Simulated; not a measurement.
**H4SSi: interaction energy of a dimer with the counterpoise correction**

How strongly do two molecules of H4SSi bind, and how much of that is basis error? The task is the interaction energy of a dimer with the counterpoise correction, for H4SSi.

All numbers are computed with an electronic-structure code through its Python package. Level of theory: r2SCAN+D3(BJ)/def2-SVPD.

## 1. Starting point

Bond lengths: Si1–S2 2.110 Å, Si1–H3 1.567 Å, Si1–H4 1.441 Å, Si1–H5 1.514 Å, S2–H6 1.356 Å. Angles: Si1–S2–H6 97.9°, S2–Si1–H3 108.3°, S2–Si1–H4 111.3°, S2–Si1–H5 109.5°, H3–Si1–H4 112.5°, H3–Si1–H5 105.3°, H4–Si1–H5 109.6°.

No structure file is read: the coordinates are typed or built in the script.

## 2. Script

Input file h4ssi_dimer.py:

```python
# -*- coding: utf-8 -*-
from dataclasses import dataclass

import dft as az


@dataclass(frozen=True)
class Options:
    basis: str = 'def2-SVPD'
    functional: str = 'r2scan'
    dispersion: str = 'd3bj'


cfg = Options()

FIRST = [
    ('Si', (-0.14, -0.3243, -0.419)),
    ('S', (0.8772, 0.0171, 1.3981)),
    ('H', (-1.6631, -0.0362, -0.1929)),
    ('H', (0.1019, -1.6563, -0.9121)),
    ('H', (0.3107, 0.6886, -1.4499)),
    ('H', (0.5135, 1.3113, 1.5759)),
]
SECOND = [
    ('Si', (-4.558, 0.3909, -1.8124)),
    ('S', (-4.2443, -1.1431, -0.3976)),
    ('H', (-3.6933, 1.6292, -1.3967)),
    ('H', (-5.9572, 0.7117, -1.9351)),
    ('H', (-4.0164, -0.0425, -3.158)),
    ('H', (-2.9, -1.2542, -0.5369)),
]

def energy(atoms, ghosts=()):
    molecule = az.Crystal.molecule()
    for symbol, xyz in atoms:
        molecule = molecule.atom(symbol, xyz)
    calc = (
        molecule.calculation()
        .basis(gaussian=cfg.basis)
        .functional(cfg.functional, dispersion=cfg.dispersion)
    )
    deck = calc.input()
    if ghosts:
        deck = deck.set(az.key.basis.gaussian.ghost_atoms, [{'symbol': s, 'position_ang': list(xyz)} for s, xyz in ghosts])
    return az.Session.from_dict(deck).plan().execute().report['free_energy_ev']

both = energy(FIRST + SECOND)
alone = energy(FIRST) + energy(SECOND)
ghosted = energy(FIRST, SECOND) + energy(SECOND, FIRST)
print(f'dimer {both:.6f} eV')
print(f'interaction, uncorrected   {23.060548 * (both - alone):8.3f} kcal/mol')
print(f'interaction, counterpoise  {23.060548 * (both - ghosted):8.3f} kcal/mol')
print(f'basis-set superposition    {23.060548 * (alone - ghosted):8.3f} kcal/mol')
```

## 3. The calls as engine input

The engine receives this input (first run):

```yaml
crystal:
  periodic: [false, false, false]
  atoms:
    - { symbol: Si, position_ang: [-0.14, -0.3243, -0.419] }
    - { symbol: S, position_ang: [0.8772, 0.0171, 1.3981] }
    - { symbol: H, position_ang: [-1.6631, -0.0362, -0.1929] }
    - { symbol: H, position_ang: [0.1019, -1.6563, -0.9121] }
    - { symbol: H, position_ang: [0.3107, 0.6886, -1.4499] }
    - { symbol: H, position_ang: [0.5135, 1.3113, 1.5759] }
    - { symbol: Si, position_ang: [-4.558, 0.3909, -1.8124] }
    - { symbol: S, position_ang: [-4.2443, -1.1431, -0.3976] }
    - { symbol: H, position_ang: [-3.6933, 1.6292, -1.3967] }
    - { symbol: H, position_ang: [-5.9572, 0.7117, -1.9351] }
    - { symbol: H, position_ang: [-4.0164, -0.0425, -3.158] }
    - { symbol: H, position_ang: [-2.9, -1.2542, -0.5369] }
basis:
  gaussian:
    orbitals: def2-SVPD
hamiltonian:
  xc: r2scan
  dispersion: d3bj
```

## 4. Running it

Run with:

```
> python h4ssi_dimer.py
```

What it wrote:

```text
DeckWarning: the engine holds no damping parameters fitted to this dispersion correction and functional, so the run takes those fitted to r2scan beside the three-body term, which d3bj leaves out (hamiltonian.dispersion, under Limitations)
dimer -37542.630788 eV
interaction, uncorrected      0.254 kcal/mol
interaction, counterpoise     0.982 kcal/mol
basis-set superposition       0.728 kcal/mol
```

(Warnings from the package without file and line.)

It took 40 s on 1 thread of Arm Neoverse V1, shared host; peak memory 0.3 GiB.

## 5. What changed from run to run

The engine's inputs for some of the other runs:

Run 2, against run 1:

```diff
@@ -10,6 +9,0 @@
-    - { symbol: Si, position_ang: [-4.558, 0.3909, -1.8124] }
-    - { symbol: S, position_ang: [-4.2443, -1.1431, -0.3976] }
-    - { symbol: H, position_ang: [-3.6933, 1.6292, -1.3967] }
-    - { symbol: H, position_ang: [-5.9572, 0.7117, -1.9351] }
-    - { symbol: H, position_ang: [-4.0164, -0.0425, -3.158] }
-    - { symbol: H, position_ang: [-2.9, -1.2542, -0.5369] }
```

Run 3, against run 1:

```diff
@@ -4,6 +3,0 @@
-    - { symbol: Si, position_ang: [-0.14, -0.3243, -0.419] }
-    - { symbol: S, position_ang: [0.8772, 0.0171, 1.3981] }
-    - { symbol: H, position_ang: [-1.6631, -0.0362, -0.1929] }
-    - { symbol: H, position_ang: [0.1019, -1.6563, -0.9121] }
-    - { symbol: H, position_ang: [0.3107, 0.6886, -1.4499] }
-    - { symbol: H, position_ang: [0.5135, 1.3113, 1.5759] }
```

Run 4, against run 1:

```diff
@@ -10,6 +9,0 @@
-    - { symbol: Si, position_ang: [-4.558, 0.3909, -1.8124] }
-    - { symbol: S, position_ang: [-4.2443, -1.1431, -0.3976] }
-    - { symbol: H, position_ang: [-3.6933, 1.6292, -1.3967] }
-    - { symbol: H, position_ang: [-5.9572, 0.7117, -1.9351] }
-    - { symbol: H, position_ang: [-4.0164, -0.0425, -3.158] }
-    - { symbol: H, position_ang: [-2.9, -1.2542, -0.5369] }
@@ -18,0 +13,7 @@
+    ghost_atoms:
+      - { symbol: Si, position_ang: [-4.558, 0.3909, -1.8124] }
+      - { symbol: S, position_ang: [-4.2443, -1.1431, -0.3976] }
+      - { symbol: H, position_ang: [-3.6933, 1.6292, -1.3967] }
+      - { symbol: H, position_ang: [-5.9572, 0.7117, -1.9351] }
+      - { symbol: H, position_ang: [-4.0164, -0.0425, -3.158] }
+      - { symbol: H, position_ang: [-2.9, -1.2542, -0.5369] }
```

## 6. What each run gave

The 5 runs, in the order started:

| run | system | ghost atoms | energy (eV) | SCF cycles | CPU time (s) |
| --- | --- | --- | --- | --- | --- |
| 1 | H8S2Si2 | not set | -37542.6308 | 16 | 14 |
| 2 | H4SSi | not set | -18771.3209 | 15 | 3.2 |
| 3 | H4SSi | not set | -18771.3209 | 15 | 3.2 |
| 4 | H4SSi | a list of 6 | -18771.3394 | 15 | 9.4 |
| 5 | H4SSi | a list of 6 | -18771.3340 | 15 | 9.4 |

Totals carry meaning only in balanced differences at one level of theory.

## 7. What came out

| quantity | value |
| --- | --- |
| interaction energy, uncorrected | 0.254 kcal/mol |
| interaction energy, counterpoise | 0.982 kcal/mol |
| runs compared | 5 |

The pair is unbound at this geometry and level. Uncorrected it is 0.254 kcal/mol, with the counterpoise correction 0.982 kcal/mol; the difference, 0.73 kcal/mol, is the superposition error. The pose is repulsive. Caveats:
- The dimer is a generated trial pose of unrelaxed monomers, not a minimum, so the figure is no binding energy, and the basis set is small.
- A dispersion term here runs with damping parameters fitted for another variant or functional.
